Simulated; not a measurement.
**CeBr2 (element-swapped structure): how the settings move a relaxation**

Aim: see which settings change the result for CeBr2 (element-swapped structure), by how much, and at what cost.

Method: reference: DFT PBE, plane waves, PAW, scalar-relativistic, no spin polarisation.

## 1. The structure to begin with

It takes space group Pnnm (No. 58, orthorhombic). Conventional cell: a = 6.777 Å, b = 7.083 Å, c = 4.467 Å, α = 90.00°, β = 90.00°, γ = 90.00°. Ce (site symmetry 2/m) is surrounded by 6 Br at 2.97 to 3.01 Å. Br (site symmetry m) has 3 Ce at 2.97 to 3.01 Å as nearest neighbours.

As a file:

```xyz
6
Lattice="6.7765 0.0000 0.0000 0.0000 7.0832 0.0000 0.0000 0.0000 4.4666" Properties=species:S:1:pos:R:3 pbc="T T T"
Ce    0.0000    0.0000    0.0000
Ce    3.3883    3.5416    2.2333
Br    1.7863    2.4203    0.0000
Br    4.9902    4.6629    0.0000
Br    5.1746    1.1213    2.2333
Br    1.6020    5.9619    2.2333
```

## 2. Baseline

File input.yaml:

```yaml
crystal:
  lattice:
    - [6.776538, 0.0, 0.0]
    - [0.0, 7.083169, 0.0]
    - [0.0, 0.0, 4.466587]
  atoms:
    - { symbol: Ce, position: [0.0, 0.0, 0.0] }
    - { symbol: Ce, position: [0.5, 0.5, 0.5] }
    - { symbol: Br, position: [0.2636, 0.3417, 0.0] }
    - { symbol: Br, position: [0.7364, 0.6583, 0.0] }
    - { symbol: Br, position: [0.7636, 0.1583, 0.5] }
    - { symbol: Br, position: [0.2364, 0.8417, 0.5] }
  symmetry: { tolerance: 0.0003 }
kpoints:
  mp_grid: { grid: [3, 3, 4], shift: [0, 0, 0] }
magnetization:
  spin_polarized: false
scf:
  occupations: { method: fermi_dirac }
hamiltonian:
  pseudopotentials: { kind: paw }
  xc: pbe
basis:
  ecutwfc: 420
output:
  forces: true
  stress: true
  eigenvalues: true
relax:
  max_steps: 40
  cell: {}
```

Command:

```
dft run input.yaml --threads 1 --pin off --max-ram 2560MiB --backend cpu --events-out ev --progress --plain --runs-dir out
```

The program printed, cut to the lines that bear on the results:

```text
Warning: RAYON_NUM_THREADS=1 ignored (pool sized by the plan → 1); use --threads N
band count auto-derived: 45 (N_el = 52.0; filled up to band 26; 32 by the electrons, moments and atoms)
[...]
Pseudopotentials: kind: paw
Pseudopotential: Ce, paw, valence charge 12, recommended cutoff 420 eV (normal), Ce.paw
Pseudopotential: Br, paw, valence charge 7, recommended cutoff 420 eV (normal), Br.paw
Functional definition: PBE
[...]
Crystal: 6 atoms, lattice volume = 214.393 Å³
Basis set: ecut = 420 eV, 4171 PW (Γ), exchange–correlation on 96×96×60 points (8 copies of the dense FFT grid, shifted against one another)
Bands: 45, of which v1, the nominal top of the filled ones, is band 26 counted from 1 (25 counted from 0)
Symmetry: 8 space group operations
Space group: Pnnm (ITA 58), of the structure as read, at distance tolerance 1.8e-3 Å
k-points: 12 of 36
[...]
SCF iter   1: F=—  HF=-24292.811297 eV  |F-HF|=—  |Δ(HF+E_count)|=         —  Δρ=4.06e-3  dr2=2.71e-2  ethr=1.77e-3  ⟨swp⟩=6.8  Hψ=2399  notcnv=0
[...]
relax step   1: F+E_penalty+E_count = -24292.83661348 eV  Δ(F+E_penalty+E_count) = +0.000e0 eV  max|allowed force component| = 3.392e-1 eV/Å  Δτ_max = 0.0000 Å  P = +1.228 GPa  Ω = 214.393 Å³  (9 SCF iters, dr2 threshold 1.00e-7 eV, accepted)
[...]
SCF converged after 10 iterations
Free energy (F): -24293.280832 eV
[...]
E sigma→0 (E₀):  -24292.894467 eV
Entropy (-TS):   -0.772729 eV (-128.788 meV/atom)
Fermi energy:    7.274621 eV
[...]
--- Forces (eV/Å), atoms counted from 1 ---
  atom   1  Ce     0.00000000    -0.00000000     0.00000000
  atom   2  Ce     0.00000000    -0.00000000     0.00000000
  atom   3  Br     0.00151383    -0.00019059     0.00000000
  atom   4  Br    -0.00151383     0.00019059     0.00000000
  atom   5  Br     0.00151383     0.00019059     0.00000000
  atom   6  Br    -0.00151383    -0.00019059    -0.00000000
[...]
--- Stress (GPa, compression-positive) ---
       -0.019814       0.000000       0.000000
        0.000000      -0.019888       0.000000
        0.000000       0.000000      -0.014039
  P = ⅓ Tr σ = -0.0179 GPa (-0.179 kbar)
--- Band table (eV; the first three rows and the last of 12) ---
[...]
--- Relaxed structure (6 steps of the walk, 6 accepted, 1 SCFs on fresh bases) ---
  F+E_penalty+E_count = -24293.28083167 eV   max|allowed force component| = 1.514e-3 eV/Å   (the final SCF, on the basis selected at the relaxed cell)
  cell:  # Å, volume = 214.1803 Å³
    - [7.241605719517309, 0.0, 0.0]
    - [0.0, 7.642591729338077, 0.0]
    - [0.0, 0.0, 3.869938510806909]
  atoms:
    - { symbol: Ce, position: [-1.535937798306575e-18, 5.71451579174879e-19, 0.0] }
    - { symbol: Ce, position: [0.5, 0.49999999999999994, 0.5] }
    - { symbol: Br, position: [0.23503480274789096, 0.32775079139759855, 0.0] }
    - { symbol: Br, position: [0.7649651972521091, 0.6722492086024012, 0.0] }
    - { symbol: Br, position: [0.7350348027478908, 0.17224920860240137, 0.5] }
    - { symbol: Br, position: [0.26496519725210904, 0.8277507913975986, 0.5] }
```

Run time: 23 s. Hardware: 1 thread of AMD EPYC 9R45 (Zen 5), shared host; peak memory 0.63 GiB.

## 3. Variant: accuracy high

Changes to input.yaml since step 2:

```diff
@@ -31 +31,2 @@
   cell: {}
+accuracy: high
```

Command:

```
dft run input.yaml --threads 1 --pin off --max-ram 2560MiB --backend cpu --events-out ev --progress --plain --runs-dir out
```

The program printed, cut to the lines that bear on the results:

```text
Warning: RAYON_NUM_THREADS=1 ignored (pool sized by the plan → 1); use --threads N
band count auto-derived: 45 (N_el = 52.0; filled up to band 26; 32 by the electrons, moments and atoms)
[...]
[... 4 set-up lines as earlier in the session ...]
[...]
Crystal: 6 atoms, lattice volume = 214.393 Å³
Basis set: ecut = 420 eV, 4171 PW (Γ), exchange–correlation on 108×108×72 points (8 copies of the dense FFT grid, shifted against one another)
Bands: 45, of which v1, the nominal top of the filled ones, is band 26 counted from 1 (25 counted from 0)
[... 2 set-up lines as earlier in the session ...]
k-points: 12 of 36
[...]
--- Stress (GPa, compression-positive) ---
       -0.020455       0.000000       0.000000
        0.000000      -0.020566       0.000000
        0.000000       0.000000      -0.014653
  P = ⅓ Tr σ = -0.0186 GPa (-0.186 kbar)
--- Band table (eV; the first three rows and the last of 12) ---
[...]
--- Relaxed structure (6 steps of the walk, 6 accepted, 1 SCFs on fresh bases) ---
  F+E_penalty+E_count = -24293.28083286 eV   max|allowed force component| = 1.525e-3 eV/Å   (the final SCF, on the basis selected at the relaxed cell)
  cell:  # Å, volume = 214.1870 Å³
    - [7.241714388919049, 0.0, 0.0]
    - [0.0, 7.6426383287696655, 0.0]
    - [0.0, 0.0, 3.8699765836672912]
  atoms:
    - { symbol: Ce, position: [-1.365278042939178e-18, -3.265437595285025e-19, 0.0] }
    - { symbol: Ce, position: [0.5, 0.5, 0.5] }
    - { symbol: Br, position: [0.23504171171433266, 0.3277466289611675, 0.0] }
    - { symbol: Br, position: [0.7649582882856674, 0.6722533710388323, 0.0] }
    - { symbol: Br, position: [0.7350417117143327, 0.1722533710388325, 0.5] }
    - { symbol: Br, position: [0.26495828828566736, 0.8277466289611677, 0.5] }
```

Wall time 24 s (1 thread of AMD EPYC 9R45 (Zen 5), shared host); peak memory 0.65 GiB.

Changing the accuracy level leaves the energy as it was (0.0 meV/atom).

## 4. Changed: mp_grid.grid [2, 2, 3]

Changes to input.yaml since step 2:

```diff
@@ -14,3 +14,3 @@
 kpoints:
-  mp_grid: { grid: [3, 3, 4], shift: [0, 0, 0] }
+  mp_grid: { grid: [2, 2, 3], shift: [0, 0, 0] }
 magnetization:
@@ -28,2 +28,6 @@
   eigenvalues: true
+  write_density: true
+  write_potential: true
+  elf: true
+  volumetric_format: npy
 relax:
```

Command:

```
dft run input.yaml --threads 1 --pin off --max-ram 2560MiB --backend cpu --events-out ev --progress --plain --runs-dir out
```

The program printed, cut to the lines that bear on the results:

```text
Warning: RAYON_NUM_THREADS=1 ignored (pool sized by the plan → 1); use --threads N
[...]
band count auto-derived: 45 (N_el = 52.0; filled up to band 26; 32 by the electrons, moments and atoms)
[...]
[... 4 set-up lines as earlier in the session ...]
[...]
Crystal: 6 atoms, lattice volume = 214.393 Å³
Basis set: ecut = 420 eV, 4171 PW (Γ), exchange–correlation on 96×96×60 points (8 copies of the dense FFT grid, shifted against one another)
Bands: 45, of which v1, the nominal top of the filled ones, is band 26 counted from 1 (25 counted from 0)
[... 2 set-up lines as earlier in the session ...]
k-points: 8 of 12
[...]
--- Stress (GPa, compression-positive) ---
        0.010344       0.000000       0.000000
        0.000000       0.011220       0.000000
        0.000000       0.000000       0.003995
  P = ⅓ Tr σ = 0.0085 GPa (0.085 kbar)
--- Band table (eV; the first three rows and the last of 8) ---
[...]
--- Relaxed structure (6 steps of the walk, 6 accepted, 1 SCFs on fresh bases) ---
  F+E_penalty+E_count = -24293.37643266 eV   max|allowed force component| = 8.361e-4 eV/Å   (the final SCF, on the basis selected at the relaxed cell)
  cell:  # Å, volume = 213.0441 Å³
    - [7.293265372191698, 0.0, 0.0]
    - [0.0, 7.645209770416237, 0.0]
    - [0.0, 0.0, 3.820832783435294]
  atoms:
    - { symbol: Ce, position: [-1.7065975536739726e-19, -2.4490781964637677e-19, 0.0] }
    - { symbol: Ce, position: [0.5000000000000001, 0.5, 0.5] }
    - { symbol: Br, position: [0.23350233210041368, 0.3267043179728309, 0.0] }
    - { symbol: Br, position: [0.7664976678995865, 0.6732956820271692, 0.0] }
    - { symbol: Br, position: [0.7335023321004137, 0.1732956820271691, 0.5] }
    - { symbol: Br, position: [0.2664976678995864, 0.8267043179728307, 0.5] }
```

Run time: 20 s. Hardware: 1 thread of AMD EPYC 9R45 (Zen 5), shared host; peak memory 0.59 GiB.

Changing the k-point mesh moves the energy by -15.9 meV/atom, and the final volume goes from 214.18 to 213.04 Å³. The energy is not variational in the mesh, so the sign tells nothing. The variant is not converged in its settings.

## 5. Variant: scf.algorithm density_mixing, xc_grid 4

Changes to input.yaml since step 2:

```diff
@@ -19,2 +19,3 @@
   occupations: { method: fermi_dirac }
+  algorithm: density_mixing
 hamiltonian:
@@ -24,2 +25,3 @@
   ecutwfc: 420
+  xc_grid: 4
 output:
```

Command:

```
dft run input.yaml --threads 1 --pin off --max-ram 2560MiB --backend cpu --events-out ev --progress --plain --runs-dir out
```

The program printed, cut to the lines that bear on the results:

```text
Warning: RAYON_NUM_THREADS=1 ignored (pool sized by the plan → 1); use --threads N
band count auto-derived: 45 (N_el = 52.0; filled up to band 26; 32 by the electrons, moments and atoms)
[...]
[... 4 set-up lines as earlier in the session ...]
[...]
Crystal: 6 atoms, lattice volume = 214.393 Å³
Basis set: ecut = 420 eV, 4171 PW (Γ), exchange–correlation on 192×192×120 points (64 copies of the dense FFT grid, shifted against one another)
Bands: 45, of which v1, the nominal top of the filled ones, is band 26 counted from 1 (25 counted from 0)
[... 2 set-up lines as earlier in the session ...]
k-points: 12 of 36
[...]
--- Stress (GPa, compression-positive) ---
       -0.019797       0.000000       0.000000
        0.000000      -0.019873       0.000000
        0.000000       0.000000      -0.014033
  P = ⅓ Tr σ = -0.0179 GPa (-0.179 kbar)
--- Band table (eV; the first three rows and the last of 12) ---
[...]
--- Relaxed structure (6 steps of the walk, 6 accepted, 1 SCFs on fresh bases) ---
  F+E_penalty+E_count = -24293.28083203 eV   max|allowed force component| = 1.513e-3 eV/Å   (the final SCF, on the basis selected at the relaxed cell)
  cell:  # Å, volume = 214.1802 Å³
    - [7.241602778622183, 0.0, 0.0]
    - [0.0, 7.642590166752173, 0.0]
    - [0.0, 0.0, 3.8699389158850845]
  atoms:
    - { symbol: Ce, position: [-3.413195107347944e-19, 8.163593988212559e-20, 0.0] }
    - { symbol: Ce, position: [0.5, 0.5, 0.5] }
    - { symbol: Br, position: [0.23503472682563337, 0.3277508994586233, 0.0] }
    - { symbol: Br, position: [0.7649652731743666, 0.6722491005413768, 0.0] }
    - { symbol: Br, position: [0.7350347268256335, 0.17224910054137677, 0.5] }
    - { symbol: Br, position: [0.26496527317436663, 0.8277508994586231, 0.5] }
```

Run time: 30 s. Hardware: 1 thread of AMD EPYC 9R45 (Zen 5), shared host; peak memory 0.8 GiB.


## 6. Variant: occupations.method methfessel_paxton, occupations.width 0.15, eigensolver.kind davidson, xc revpbe

Changes to input.yaml since step 2:

```diff
@@ -18,6 +18,7 @@
 scf:
-  occupations: { method: fermi_dirac }
+  occupations: { method: methfessel_paxton, width: 0.15 }
+  eigensolver: { kind: davidson }
 hamiltonian:
   pseudopotentials: { kind: paw }
-  xc: pbe
+  xc: revpbe
 basis:
```

Command:

```
dft run input.yaml --threads 1 --pin off --max-ram 2560MiB --backend cpu --events-out ev --progress --plain --runs-dir out
```

The program printed, cut to the lines that bear on the results:

```text
Warning: RAYON_NUM_THREADS=1 ignored (pool sized by the plan → 1); use --threads N
band count auto-derived: 45 (N_el = 52.0; filled up to band 26; 32 by the electrons, moments and atoms)
[...]
[... 3 set-up lines as earlier in the session ...]
Functional definition: revPBE
[...]
Crystal: 6 atoms, lattice volume = 214.393 Å³
Basis set: ecut = 420 eV, 4171 PW (Γ), exchange–correlation on 96×96×60 points (8 copies of the dense FFT grid, shifted against one another)
Bands: 45, of which v1, the nominal top of the filled ones, is band 26 counted from 1 (25 counted from 0)
[... 2 set-up lines as earlier in the session ...]
k-points: 12 of 36
[...]
--- Stress (GPa, compression-positive) ---
        0.030545       0.000000       0.000000
        0.000000       0.013657       0.000000
        0.000000       0.000000      -0.002751
  P = ⅓ Tr σ = 0.0138 GPa (0.138 kbar)
--- Band table (eV; the first three rows and the last of 12) ---
[...]
--- Relaxed structure (9 steps of the walk, 9 accepted, 1 SCFs on fresh bases) ---
  F+E_penalty+E_count = -24324.70380595 eV   max|allowed force component| = 3.252e-4 eV/Å   (the final SCF, on the basis selected at the relaxed cell)
  cell:  # Å, volume = 227.0063 Å³
    - [7.503807541864809, 0.0, 0.0]
    - [0.0, 7.7009186106885315, 0.0]
    - [0.0, 0.0, 3.928382351579571]
  atoms:
    - { symbol: Ce, position: [-3.4131951073479453e-19, 5.714515791748793e-19, 0.0] }
    - { symbol: Ce, position: [0.5, 0.5, 0.5] }
    - { symbol: Br, position: [0.2653185343160165, 0.3030562442684108, 0.0] }
    - { symbol: Br, position: [0.7346814656839836, 0.6969437557315891, 0.0] }
    - { symbol: Br, position: [0.7653185343160164, 0.19694375573158912, 0.5] }
    - { symbol: Br, position: [0.23468146568398354, 0.8030562442684108, 0.5] }
```

Run time: 59 s. Hardware: 1 thread of AMD EPYC 9R45 (Zen 5), shared host; peak memory 0.59 GiB.

A change of functional puts the total energy on another scale; the final volume goes from 214.18 to 227.01 Å³. The smearing changed too. Cost: 177 SCF cycles against 69, 59 s against 23 s.

## 7. Comparison

| run | ending | energy change | pressure (GPa) | gap (eV) | force (eV/Å) | cycles | time |
| --- | --- | --- | --- | --- | --- | --- | --- |
| reference | converged | 0 | 0.0 | 0.00 | 0.00 | 69 | 23 s |
| 1: accuracy high | converged | 0.0 meV/atom | 0.0 | 0.00 | 0.00 | 72 | 24 s |
| 2: mp_grid.grid [2, 2, 3] | converged | -15.9 meV/atom | 0.0 | 0.00 | 0.00 | 71 | 20 s |
| 3: scf.algorithm density_mixing, xc_grid 4 | converged | 0.0 meV/atom | 0.0 | 0.00 | 0.00 | 69 | 30 s |
| 4: occupations.method methfessel_paxton, occupations.width 0.15, eigensolver.kind davidson, xc revpbe | converged | not comparable | 0.0 | 0.00 | 0.00 | 177 | 59 s |

Times don't compare one to one where runs were asked for different outputs or read a saved state (see the inputs); cycles may leave out searches for a lower state.

**Reading.** Of the converged runs whose energies compare with the reference's, «mp_grid.grid [2, 2, 3]» moves the energy most (-15.9 meV/atom). The reference leaves spin out although Ce can carry a moment, so its state need not be the lowest.

The reference has limits of its own: its f shells have neither a U nor exact exchange and are poorly placed; its mesh is coarse for a cell with so small a gap or none.
